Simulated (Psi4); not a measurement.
# U-wB97X-V/6-31G(d) (spherical functions) run of CH4ClGeO (SMILES [CH3][Ge]([OH])[Cl]), part 2 of 2

Psi4 1.11.

## (3) The singlet cation

File ch4clgeo.xyz:

```xyz
8
CH4ClGeO
C      0.070000     1.235100    -0.045900
Ge    -0.661500    -0.553500     0.272700
O      0.714600    -1.504600     0.880000
Cl    -1.247100    -1.432100    -1.639400
H      0.419500     1.652400     0.898100
H      0.906900     1.122600    -0.737600
H     -0.694800     1.876200    -0.480900
H      0.584600    -2.453200     0.797100
```

File run.py:

```python
import numpy as np
from ase.calculators.psi4 import Psi4
from ase.io import read

a = read('ch4clgeo.xyz')
calc = Psi4(atoms=a, method='wb97x-v', basis='6-31G*', memory='2200MB', num_threads=1, charge=1, multiplicity=1, label='calc')
calc.psi4.set_options({'puream': True, 'e_convergence': 1e-09, 'd_convergence': 1e-08, 'scf_type': 'pk', 'dft_radial_points': 99, 'dft_spherical_points': 590})
a.calc = calc

print(f'energy: {a.get_potential_energy():.6f} eV')
```

Run with:

```console
$ python run.py
```

calc.dat:

```text
=> Loading Basis Set <=

    Name: 6-31G*
    Role: ORBITAL
    Keyword: BASIS

         ---------------------------------------------------------
                                   SCF
                              RKS Reference
                        1 Threads,   2098 MiB Core
         ---------------------------------------------------------

  ==> Geometry <==

    Molecular point group: c1
    Full point group: C1

    Geometry (in Angstrom), charge = 1, multiplicity = 1:

       Center              X                  Y                   Z               Mass
    ------------   -----------------  -----------------  -----------------  -----------------
         C            0.630707762046     1.930717562043     0.118484715346    12.000000000000
         GE          -0.100792237954     0.142117562043     0.437084715346    73.921177761000
         O            1.275307762046    -0.808982437957     1.044384715346    15.994914619570
         CL          -0.686392237954    -0.736482437957    -1.475015284654    34.968852682000
         H            0.980207762046     2.348017562043     1.062484715346     1.007825032230
         H            1.467607762046     1.818217562043    -0.573215284654     1.007825032230
         H           -0.134092237954     2.571817562043    -0.316515284654     1.007825032230
         H            1.145307762046    -1.757582437957     0.961484715346     1.007825032230

  Running in c1 symmetry.

  Rotational constants: A =      0.17804  B =      0.09309  C =      0.07068 [cm^-1]
  Rotational constants: A =   5337.41451  B =   2790.89819  C =   2118.88134 [MHz]
  Nuclear repulsion =  363.285753670846702

  Charge       = 1
  Multiplicity = 1
  Electrons    = 66
  Nalpha       = 33
  Nbeta        = 33

  ==> Algorithm <==

  SCF Algorithm Type is PK.
  DIIS enabled.
  MOM disabled.
  Fractional occupation disabled.
  Guess Type is SAD.
  Energy threshold   = 1.00e-09
  Density threshold  = 1.00e-08
  Integral threshold = 1.00e-12

  ==> Primary Basis <==

  Basis Set: 6-31G*
    Blend: 6-31G*
    Number of shells: 40
    Number of basis functions: 86
    Number of Cartesian functions: 92
    Spherical Harmonics?: true
    Max angular momentum: 2

  ==> DFT Potential <==

   => LibXC <=

    Version 7.1.2

   => Composite Functional: WB97X-V <=

    wB97X-V Hyb-GGA Exchange-Correlation Functional

    Deriv               =              1
    GGA                 =           TRUE
    Meta                =          FALSE

    Exchange Hybrid     =           TRUE
    MP2 Hybrid          =          FALSE

   => Exchange-Correlation Functionals <=

    1.0000   wB97X-V range-separated functional

   => Exact (HF) Exchange <=

    0.8330            HF,LR [omega = 0.3000]
    0.1670               HF

   => LibXC Density Thresholds  <==

    XC_HYB_GGA_XC_WB97X_V:  1.00E-14

   => VV10 Non-Local Parameters <=

    VV10 B              =     6.0000E+00
    VV10 C              =     1.0000E-02

   => Molecular Quadrature <=

    Radial Scheme          =       TREUTLER
    Pruning Scheme         =           NONE
    Nuclear Scheme         =       TREUTLER

    Blocking Scheme        =         OCTREE
    BS radius alpha        =              1
    Pruning alpha          =              1
    Radial Points          =             99
    Spherical Points       =            590
    Total Points           =         443040
    Total Blocks           =           3174
    Max Points             =            256
    Max Functions          =             83
    Weights Tolerance      =       1.00E-15

  ==> Integral Setup <==

  Using in-core PK algorithm.
   Calculation information:
      Number of atoms:                   8
      Number of AO shells:              40
      Number of primitives:            116
      Number of atomic orbitals:        92
      Number of basis functions:        86

      Integral cutoff                 1.00e-12
      Number of threads:                 1

  Performing in-core PK
  Using 20998233 doubles for integral storage.
  We computed 294721 shell quartets total.
  Whereas there are 336610 unique shell quartets.

  Computing range-separated integrals for PK
  We computed 294721 wK shell quartets total.
  Whereas there are 336610 wK unique shell quartets.

  ==> DiskJK: Disk-Based J/K Matrices <==

    J tasked:                  Yes
    K tasked:                  Yes
    wK tasked:                 Yes
    Omega:               3.000E-01
    Memory [MiB]:              780
    Schwarz Cutoff:          1E-12

  Cached 100.0% of DFT collocation blocks in 0.775 [GiB].

  Minimum eigenvalue in the overlap matrix is 1.9109405408E-02.
  Reciprocal condition number of the overlap matrix is 4.0216127833E-03.
    Using symmetric orthogonalization.

  ==> Pre-Iterations <==

  SCF Guess: Superposition of Atomic Densities via on-the-fly atomic UHF (no occupation information).

   -------------------------
    Irrep   Nso     Nmo
   -------------------------
     A         86      86
   -------------------------
    Total      86      86
   -------------------------

  ==> Iterations <==

                        Total Energy        Delta E     RMS |[F,P]|

   @RKS iter SAD: -2648.38585386197201   -2.64839e+03   0.00000e+00
   @RKS iter   1: -2650.85715911881562   -2.47131e+00   3.03368e-02 DIIS/ADIIS
   @RKS iter   2: -2650.56596912657687    2.91190e-01   3.71574e-02 DIIS/ADIIS
   @RKS iter   3: -2652.05583241378235   -1.48986e+00   9.17429e-04 DIIS/ADIIS
   @RKS iter   4: -2652.05689097163349   -1.05856e-03   9.57422e-04 DIIS/ADIIS
   @RKS iter   5: -2652.05968321376167   -2.79224e-03   1.52691e-04 DIIS/ADIIS
   @RKS iter   6: -2652.05983385838681   -1.50645e-04   7.00488e-05 DIIS
   @RKS iter   7: -2652.05988628228397   -5.24239e-05   2.03787e-05 DIIS
   @RKS iter   8: -2652.05989824179642   -1.19595e-05   9.32219e-06 DIIS
   @RKS iter   9: -2652.05990062344472   -2.38165e-06   2.73996e-06 DIIS
   @RKS iter  10: -2652.05990077615616   -1.52711e-07   1.21958e-06 DIIS
   @RKS iter  11: -2652.05990080407810   -2.79219e-08   4.97272e-07 DIIS
   @RKS iter  12: -2652.05990080915717   -5.07907e-09   1.60162e-07 DIIS
   @RKS iter  13: -2652.05990080985657   -6.99401e-10   5.69807e-08 DIIS
   @RKS iter  14: -2652.05990080995798   -1.01409e-10   1.56194e-08 DIIS
   @RKS iter  15: -2652.05990080996935   -1.13687e-11   7.88835e-09 DIIS
  Energy and wave function converged.

  ==> Post-Iterations <==

   Electrons on quadrature grid:
      Ntotal   =   66.0000008025 ; deviation = 8.025e-07

    Orbital Energies [Eh]
    ---------------------

    Doubly Occupied:

       1A   -398.874163     2A   -101.728926     3A    -50.154396
       4A    -44.671191     5A    -44.668453     6A    -44.667452
       7A    -19.487203     8A    -10.519327     9A     -9.770420
      10A     -7.525917    11A     -7.517240    12A     -7.516006
      13A     -6.658804    14A     -4.835197    15A     -4.828080
      16A     -4.824664    17A     -1.641834    18A     -1.639797
      19A     -1.637539    20A     -1.633288    21A     -1.631367
      22A     -1.356693    23A     -1.157717    24A     -1.064010
      25A     -0.890625    26A     -0.795248    27A     -0.749076
      28A     -0.738872    29A     -0.701178    30A     -0.680997
      31A     -0.663714    32A     -0.631575    33A     -0.626422

    Virtual:

      34A     -0.310787    35A     -0.112055    36A     -0.104832
      37A     -0.050989    38A     -0.022255    39A      0.027211
      40A      0.041757    41A      0.049187    42A      0.090790
      43A      0.101601    44A      0.147805    45A      0.165810
      46A      0.284671    47A      0.304531    48A      0.312150
      49A      0.363904    50A      0.402457    51A      0.420965
      52A      0.434073    53A      0.509402    54A      0.552934
      55A      0.569913    56A      0.616243    57A      0.669384
      58A      0.777501    59A      0.781614    60A      0.793741
      61A      0.801519    62A      0.807610    63A      0.831314
      64A      0.868098    65A      0.894964    66A      0.922917
      67A      0.957963    68A      1.074104    69A      1.090147
      70A      1.123820    71A      1.411288    72A      1.570374
      73A      1.595318    74A      1.649276    75A      1.760012
      76A      1.798653    77A      1.973313    78A      2.094881
      79A      2.139353    80A      2.204896    81A      2.331273
      82A      3.206879    83A      3.232808    84A      3.251594
      85A      3.325398    86A      3.350461

    Final Occupation by Irrep:
              A
    DOCC [    33 ]
    NA   [    33 ]
    NB   [    33 ]

  @RKS Final Energy: -2652.05990080996935

   => Energetics <=

    Nuclear Repulsion Energy =            363.2857536708467023
    One-Electron Energy =               -4394.1178447788797712
    Two-Electron Energy =                1472.1376220060988089
    DFT Exchange-Correlation Energy =     -93.6376667435006169
    Empirical Dispersion Energy =           0.0000000000000000
    VV10 Nonlocal Energy =                  0.2722350354656567
    Total Energy =                      -2652.0599008099693492

Computation Completed

Properties will be evaluated at   0.000000,   0.000000,   0.000000 [a0]

Properties computed using the SCF density matrix

 Multipole Moments:

 ------------------------------------------------------------------------------------
     Multipole            Electronic (a.u.)      Nuclear  (a.u.)        Total (a.u.)
 ------------------------------------------------------------------------------------

 L = 1.  Multiply by 2.5417464519 to convert [e a0] to [Debye]
 Dipole X            :         -4.9199694            4.8220521           -0.0979174
 Dipole Y            :         -3.3304075            4.0071201            0.6767126
 Dipole Z            :          2.5068009           -1.6786892            0.8281117
 Magnitude           :                                                    1.0739165

 ------------------------------------------------------------------------------------

	total time  =         87 seconds =       1.45 minutes
```

Standard output:

```text
energy: -72166.225721 eV
```

Run time: 88 s. Hardware: 1 thread of AMD EPYC 9R45 (Zen 5), shared host; peak memory 1.2 GiB.

## (4) Outcome

This closing draws on all 2 parts.

Level: U-wB97X-V/6-31G* (spherical functions).

| quantity | value |
| --- | --- |
| doublet CH4ClGeO: total energy | -2652.37077 Eh |
| doublet CH4ClGeO: dipole moment | 1.64 D |
| doublet CH4ClGeO: HOMO energy (highest over α and β) | -8.41 eV |
| doublet CH4ClGeO: LUMO energy (lowest over α and β) | -1.14 eV |
| doublet CH4ClGeO: ⟨S²⟩ | 0.753 |
| singlet cation: total energy | -2652.05990 Eh |
| singlet cation: HOMO energy | -17.05 eV |
| singlet cation: LUMO energy | -8.46 eV |
| singlet cation: HOMO–LUMO gap | 8.59 eV |
| vertical ionisation energy (to the singlet cation) | 8.459 eV |

The vertical ionisation energy comes to 8.46 eV (816 kJ/mol).
